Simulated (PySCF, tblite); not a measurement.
# C5H11GeN: geometry, infrared bands and NMR shifts

Wanted: the infrared bands and NMR shifts of C5H11GeN (`C[C@@H]1C=[C]([GeH3])CN1`), by calculation.

Computed with tblite 0.8.0 and PySCF 2.14.0, with density-fitted response routines of our own, on a single molecule in the gas phase. Atoms count from 0, in the outputs and in this text.

### Step 1. The molecule as given

18 atoms, charge 0, multiplicity 1; geometry from: force field or distance geometry start.

Bonds of the start (Å): C0–C1 1.47, C1–C2 1.50, C2–C3 1.32, C3–Ge4 1.91, C3–C5 1.51, C5–N6 1.47, N6–C1 1.45, C0–H7 1.10, C0–H8 1.12, C0–H9 1.13, C1–H10 1.12, C2–H11 1.09, Ge4–H12 1.55, Ge4–H13 1.56, Ge4–H14 1.57, C5–H15 1.12, C5–H16 1.10, N6–H17 1.06.

### Step 2. Optimising the geometry with GFN2-xTB

The job: settings as JSON, then the geometry in Å.

```
{"job": {"kind": "relax", "xc": "GFN2-xTB", "basis": "xTB"}, "charge": 0, "multiplicity": 1}
C     -2.471500     0.831800     0.033400
C     -1.242900     0.190200     0.527600
C      0.036100     0.782500     0.005600
C      0.996100    -0.122400    -0.035200
Ge     2.801600     0.127800    -0.617600
C      0.345700    -1.369600     0.502400
N     -1.068500    -1.194900     0.149700
H     -2.623100     0.736800    -1.055000
H     -3.337100     0.367600     0.577500
H     -2.474400     1.939800     0.237300
H     -1.126500     0.222500     1.642500
H      0.102000     1.826200    -0.308100
H      3.663600    -0.988600     0.022800
H      2.958500     0.002500    -2.167400
H      3.344000     1.545000    -0.205400
H      0.452700    -1.444700     1.618300
H      0.736700    -2.247200    -0.034100
H     -1.102000    -1.198800    -0.906200
```

The run is started by

```sh
$ OMP_NUM_THREADS=1 python probes_run.py task.json out
```

One launch serves the whole session: the jobs run in the order shown.

Standard output:

```text
step      E/eV     max force
  0    -574.17510    2.343
  1    -574.37076    0.784
  2    -574.44942    0.677
  3    -574.51742    0.705
  4    -574.54979    0.506
  5    -574.56728    0.363
  6    -574.57847    0.308
  7    -574.58958    0.281
  8    -574.59996    0.373
  9    -574.61155    0.348
 10    -574.62452    0.410
 11    -574.63793    0.331
 12    -574.64943    0.242
 13    -574.65873    0.250
 14    -574.66642    0.268
 15    -574.67295    0.220
 16    -574.67893    0.193
 17    -574.68499    0.203
 18    -574.69117    0.220
 19    -574.69729    0.255
 20    -574.70391    0.229
 21    -574.71154    0.233
 22    -574.71895    0.192
 23    -574.72468    0.161
 24    -574.72963    0.205
 25    -574.73501    0.182
 26    -574.73951    0.245
 27    -574.74260    0.170
 28    -574.74486    0.101
 29    -574.74652    0.082
 30    -574.74772    0.090
 31    -574.74885    0.063
 32    -574.74946    0.049
 33    -574.74984    0.046
 34    -574.75020    0.050
 35    -574.75062    0.049
 36    -574.75103    0.054
 37    -574.75136    0.042
 38    -574.75158    0.038
 39    -574.75178    0.039
 40    -574.75199    0.041
 41    -574.75224    0.042
 42    -574.75248    0.039
 43    -574.75272    0.037
 44    -574.75298    0.035
 45    -574.75330    0.044
 46    -574.75367    0.041
 47    -574.75412    0.059
 48    -574.75467    0.058
 49    -574.75536    0.066
 50    -574.75609    0.062
 51    -574.75680    0.058
 52    -574.75747    0.073
 53    -574.75816    0.076
 54    -574.75875    0.047
 55    -574.75915    0.043
 56    -574.75941    0.046
 57    -574.75965    0.037
 58    -574.75994    0.038
 59    -574.76021    0.035
 60    -574.76040    0.027
 61    -574.76053    0.025
 62    -574.76065    0.024
 63    -574.76077    0.027
 64    -574.76087    0.026
 65    -574.76097    0.023
 66    -574.76109    0.024
 67    -574.76123    0.029
 68    -574.76138    0.030
 69    -574.76150    0.025
 70    -574.76158    0.020
 71    -574.76165    0.022
 72    -574.76172    0.023
 73    -574.76180    0.021
 74    -574.76188    0.019
 75    -574.76195    0.023
 76    -574.76201    0.018
 77    -574.76207    0.019
 78    -574.76214    0.020
 79    -574.76222    0.024
 80    -574.76232    0.029
 81    -574.76249    0.034
 82    -574.76274    0.048
 83    -574.76306    0.051
 84    -574.76335    0.035
 85    -574.76352    0.030
 86    -574.76365    0.027
 87    -574.76380    0.045
 88    -574.76405    0.054
 89    -574.76450    0.045
 90    -574.76476    0.022
 91    -574.76487    0.027
 92    -574.76495    0.028
 93    -574.76503    0.023
 94    -574.76517    0.026
 95    -574.76522    0.020
 96    -574.76527    0.018
 97    -574.76531    0.020
 98    -574.76540    0.023
 99    -574.76553    0.036
100    -574.76571    0.045
101    -574.76589    0.042
102    -574.76605    0.029
103    -574.76621    0.031
104    -574.76636    0.033
105    -574.76656    0.031
106    -574.76667    0.032
107    -574.76680    0.023
108    -574.76684    0.017
109    -574.76689    0.011
110    -574.76692    0.012
111    -574.76695    0.010
112    -574.76696    0.011
113    -574.76698    0.009
```

The steps of the relaxation: (not every step is listed)

```tsv
step	energy from step 0 (eV)	largest force (eV/Å)
0	0.0000	2.3427
1	-0.1957	0.7840
2	-0.2743	0.6774
3	-0.3423	0.7054
4	-0.3747	0.5058
5	-0.3922	0.3625
6	-0.4034	0.3084
7	-0.4145	0.2813
8	-0.4249	0.3732
18	-0.5161	0.2202
28	-0.5698	0.1008
38	-0.5765	0.0380
48	-0.5796	0.0585
58	-0.5848	0.0377
68	-0.5863	0.0303
78	-0.5870	0.0201
88	-0.5889	0.0544
98	-0.5903	0.0228
108	-0.5917	0.0166
109	-0.5918	0.0109
110	-0.5918	0.0120
111	-0.5918	0.0105
112	-0.5919	0.0108
113	-0.5919	0.0093
```

Distances of close pairs at the start and the end, largest changes first:

```tsv
bond	before (Å)	after (Å)	change (Å)
Ge4–H14	1.572	1.491	-0.081
Ge4–H13	1.563	1.496	-0.067
Ge4–H12	1.549	1.494	-0.055
C0–C1	1.472	1.525	+0.053
N6–H17	1.056	1.015	-0.042
C0–H9	1.127	1.087	-0.039
C0–H8	1.123	1.087	-0.035
C5–H15	1.124	1.099	-0.024
```

The end geometry stands in the next job.

### Step 3. Harmonic vibrations with GFN2-xTB

The job: settings as JSON, then the geometry in Å.

```
{"job": {"kind": "ir", "xc": "GFN2-xTB", "basis": "xTB"}, "charge": 0, "multiplicity": 1}
C     -2.425813     0.847995    -0.063482
C     -1.220592     0.273618     0.672510
C      0.090823     0.870333     0.229741
C      0.986989    -0.073076    -0.030285
Ge     2.818721     0.150818    -0.601265
C      0.365700    -1.422778     0.233183
N     -1.056680    -1.170146     0.457793
H     -2.323867     0.692079    -1.136780
H     -3.337757     0.363306     0.277001
H     -2.507996     1.915868     0.124708
H     -1.349271     0.444830     1.753750
H      0.235760     1.934292     0.156406
H      3.762499    -0.506001     0.352792
H      3.042061    -0.480651    -1.938954
H      3.163842     1.598438    -0.700453
H      0.802976    -1.855946     1.143724
H      0.536557    -2.129135    -0.584241
H     -1.592710    -1.447524    -0.357804
```

Standard output:

```text
mode    cm-1     km/mol
  1      58.5      3.41
  2      91.4      0.41
  3     108.2      1.62
  4     147.5      0.04
  5     219.1      0.31
  6     284.1      2.70
  7     321.5      9.06
  8     357.9      0.10
  9     496.3     32.31
 10     515.9     62.53
 11     531.3    100.78
 12     668.5      3.99
 13     771.6    434.55
 14     799.2     66.96
 15     802.9     11.57
 16     833.6     38.98
 17     847.4    105.89
 18     865.2    114.33
 19     895.0      3.38
 20     937.5      1.13
 21     991.5      4.68
 22    1016.2     16.36
 23    1071.2     14.17
 24    1080.5     10.66
 25    1112.1      6.75
 26    1153.5     29.54
 27    1183.0      2.37
 28    1199.8      5.76
 29    1249.2      6.85
 30    1280.4      5.69
 31    1291.1      6.33
 32    1380.6     27.98
 33    1402.5      1.86
 34    1474.2      3.94
 35    1494.6      2.47
 36    1497.1      1.48
 37    1662.7     11.14
 38    1995.0    184.35
 39    2067.3    443.14
 40    2092.0    443.67
 41    2836.7     60.05
 42    2867.5     53.14
 43    2936.2     54.24
 44    3015.4     36.86
 45    3035.3     27.95
 46    3039.0     28.77
 47    3107.7     33.04
 48    3372.6      6.19
```

The strongest bands and the atoms that carry them (share of the mass-weighted mode):

```tsv
cm⁻¹	km/mol	atoms
531	100.8	H13 30 %, H12 26 %, C3 19 %
772	434.6	H14 32 %, H12 28 %, H13 27 %
799	67.0	H17 28 %, N6 26 %, C2 13 %, H11 11 %
847	105.9	H14 51 %, H13 23 %, H12 22 %
865	114.3	H13 46 %, H12 42 %, H14 10 %
1995	184.3	H13 44 %, H12 31 %, H14 24 %
2067	443.1	H13 48 %, H12 48 %
2092	443.7	H14 72 %, H12 20 %
```

### Step 4. Nuclear shieldings: PBE0/pcSseg-1

The job, as its differences from that of step 3:

```diff
@@ -1,2 +1,2 @@
-{"job": {"kind": "ir", "xc": "GFN2-xTB", "basis": "xTB"}, "charge": 0, "multiplicity": 1}
+{"job": {"kind": "nmr", "xc": "PBE0", "basis": "pcSseg-1"}, "charge": 0, "multiplicity": 1}
 C     -2.425813     0.847995    -0.063482
```

Method: GIAO PBE0/pcSseg-1 NMR shielding, non-relativistic, gas phase.

Standard output:

```text
coarse grid: 65632 points
cycle   1  E = -2327.9749542695  dE =  1.893e-01  |g| = 9.129e-01  |ddm| = 3.905e+00
cycle   2  E = -2327.9513964557  dE =  2.356e-02  |g| = 9.268e-01  |ddm| = 1.082e+00
cycle   3  E = -2328.0491342932  dE = -9.774e-02  |g| = 1.018e-01  |ddm| = 6.722e-01
cycle   4  E = -2328.0508270266  dE = -1.693e-03  |g| = 3.730e-02  |ddm| = 1.182e-01
cycle   5  E = -2328.0511151736  dE = -2.881e-04  |g| = 7.407e-03  |ddm| = 3.694e-02
cycle   6  E = -2328.0511246892  dE = -9.516e-06  |g| = 2.985e-03  |ddm| = 8.271e-03
final grid: 139168 points
cycle   7  E = -2328.0511235012  dE =  4.644e-06  |g| = 5.210e-03  |ddm| = 7.538e-03
cycle   8  E = -2328.0511070506  dE =  1.645e-05  |g| = 9.561e-03  |ddm| = 1.301e-02
cycle   9  E = -2328.0511303715  dE = -2.332e-05  |g| = 4.496e-04  |ddm| = 8.480e-03
cycle  10  E = -2328.0511304200  dE = -4.847e-08  |g| = 3.855e-05  |ddm| = 4.415e-04
cycle  11  E = -2328.0511304203  dE = -3.242e-10  |g| = 5.050e-06  |ddm| = 4.385e-05
converged SCF energy = -2328.0511304203

GIAO shielding tensors (ppm)
atom      isotropic    diamagn.    paramagn.     s11        s22        s33       span
  0 C      164.026     248.218     -84.191    144.929    160.047    187.104     42.175
  1 C      119.097     245.653    -126.556     85.760    125.393    146.138     60.378
  2 C       30.753     256.448    -225.695    -80.742     53.064    119.936    200.679
  3 C       45.332     264.106    -218.774    -56.625     43.832    148.790    205.415
  4 Ge    1590.920    2753.355   -1162.435   1513.034   1569.521   1690.205    177.172
  5 C      122.132     244.868    -122.736     81.884    127.405    157.106     75.222
  6 N      206.796     323.068    -116.272    141.257    231.343    247.789    106.532
  7 H       31.132      31.000       0.132     27.820     29.968     35.610      7.790
  8 H       30.200      28.811       1.389     25.839     27.884     36.875     11.036
  9 H       30.235      29.392       0.843     25.753     27.900     37.051     11.298
 10 H       27.477      30.454      -2.978     24.066     25.435     32.930      8.864
 11 H       25.455      34.677      -9.222     22.821     24.555     28.989      6.168
 12 H       27.979      28.137      -0.159     21.306     22.905     39.725     18.419
 13 H       27.990      28.352      -0.363     21.347     22.982     39.640     18.292
 14 H       27.907      28.480      -0.573     20.931     23.459     39.331     18.400
 15 H       27.628      29.661      -2.032     21.493     28.154     33.238     11.745
 16 H       27.717      30.835      -3.118     22.644     28.329     32.177      9.532
 17 H       31.408      35.081      -3.673     22.531     31.574     40.120     17.590
```

Wall time 64 s (1 thread of Arm Neoverse N1, shared host); peak memory 0.82 GiB.

The references, computed at this level on geometries of the same kind, shield at (ppm): 1H TMS 31.72, 13C TMS 186.9, 15N NH3 267.7, 73Ge GeMe4 1331. Their shielding less the atom's gives the shift. The references are single molecules in the gas phase, so shifts against H2O, NH3, PH3, H3PO4 or CFCl3 are not on the usual liquid scales and can be off by tens of ppm. Atoms listed in one row are averaged.

```tsv
atoms	environment	σ (ppm)	δ (ppm)
C2	alkene CH	30.8	156.2
C3	fully substituted alkene carbon	45.3	141.6
C1	allylic sp3 CH bonded to N	119.1	67.8
C5	allylic sp3 CH2 bonded to N	122.1	64.8
C0	methyl carbon	164.0	22.9
H11	hydrogen on an alkene CH	25.45	6.26
H10	hydrogen on an allylic sp3 CH bonded to N	27.48	4.24
H15	hydrogen on an allylic sp3 CH2 bonded to N	27.63	4.09
H16	hydrogen on an allylic sp3 CH2 bonded to N	27.72	4.00
H12, H13, H14	hydrogen on a germanium bonded to C	27.96	3.76
H7, H8, H9	hydrogen on a methyl carbon	30.52	1.19
H17	hydrogen on an amine nitrogen	31.41	0.31
Ge4	germanium bonded to C, 3 H	1591	-260
N6	amine nitrogen	206.8	60.9
```

Charges from the same density, by scheme (e):

```tsv
atoms	Mulliken	IAO	Hirshfeld	ESP fit
C0	-0.24	-0.43	-0.12	-0.72
C1	-0.05	0.00	0.02	0.62
C2	-0.07	-0.16	-0.05	-0.37
C3	-0.55	-0.26	-0.10	-0.07
Ge4	0.39	0.48	0.30	0.12
C5	0.09	-0.15	-0.03	0.28
N6	-0.49	-0.43	-0.18	-0.89
```

Mayer bond orders: C0–C1 1.04, C1–C2 0.99, C2–C3 1.85, C3–Ge4 0.85, C3–C5 1.01, C5–N6 1.00, N6–C1 0.99.

Ring of atoms C1, C2, C3, C5, N6: NICS(0) -2.4, NICS(1) -3.0, NICS(1)zz -4.0 ppm (means of both faces).

### Step 5. Summary of results

| quantity | value |
| --- | --- |
| strongest single infrared mode (GFN2-xTB) | 2092 cm⁻¹, 444 km/mol |
| zero-point energy (GFN2-xTB) | 89.3 kcal/mol |
| 13C shifts against TMS (PBE0/pcSseg-1) | 156.2, 141.6, 67.8, 64.8, 22.9 ppm |
| 1H shifts against TMS (PBE0/pcSseg-1, means over atoms taken as alike) | 6.26, 4.24, 4.09, 4.00, 3.76, 1.19, 0.31 ppm |
| 73Ge shifts against GeMe4 (PBE0/pcSseg-1) | -260 ppm |
| 15N shifts against NH3 (PBE0/pcSseg-1) | 60.9 ppm |

Relaxing lowered the energy by 0.592 eV in 113 steps; the close pair that moved most is Ge4–H14, from 1.572 to 1.491 Å. No mode is imaginary among the 48: a minimum at this level. The strongest single mode, at 2092 cm⁻¹, moves mainly H14. Unscaled tight-binding wavenumbers are off by several per cent, some by more. Its intensities can rank the bands wrongly. H11 (hydrogen on an alkene CH) lies farthest downfield among hydrogen, at 6.26 ppm; a vinylic proton, deshielded by the sp2 carbon and the C=C anisotropy. Spin-orbit coupling is left out, which matters for shieldings and couplings at and beside the heavy atoms.
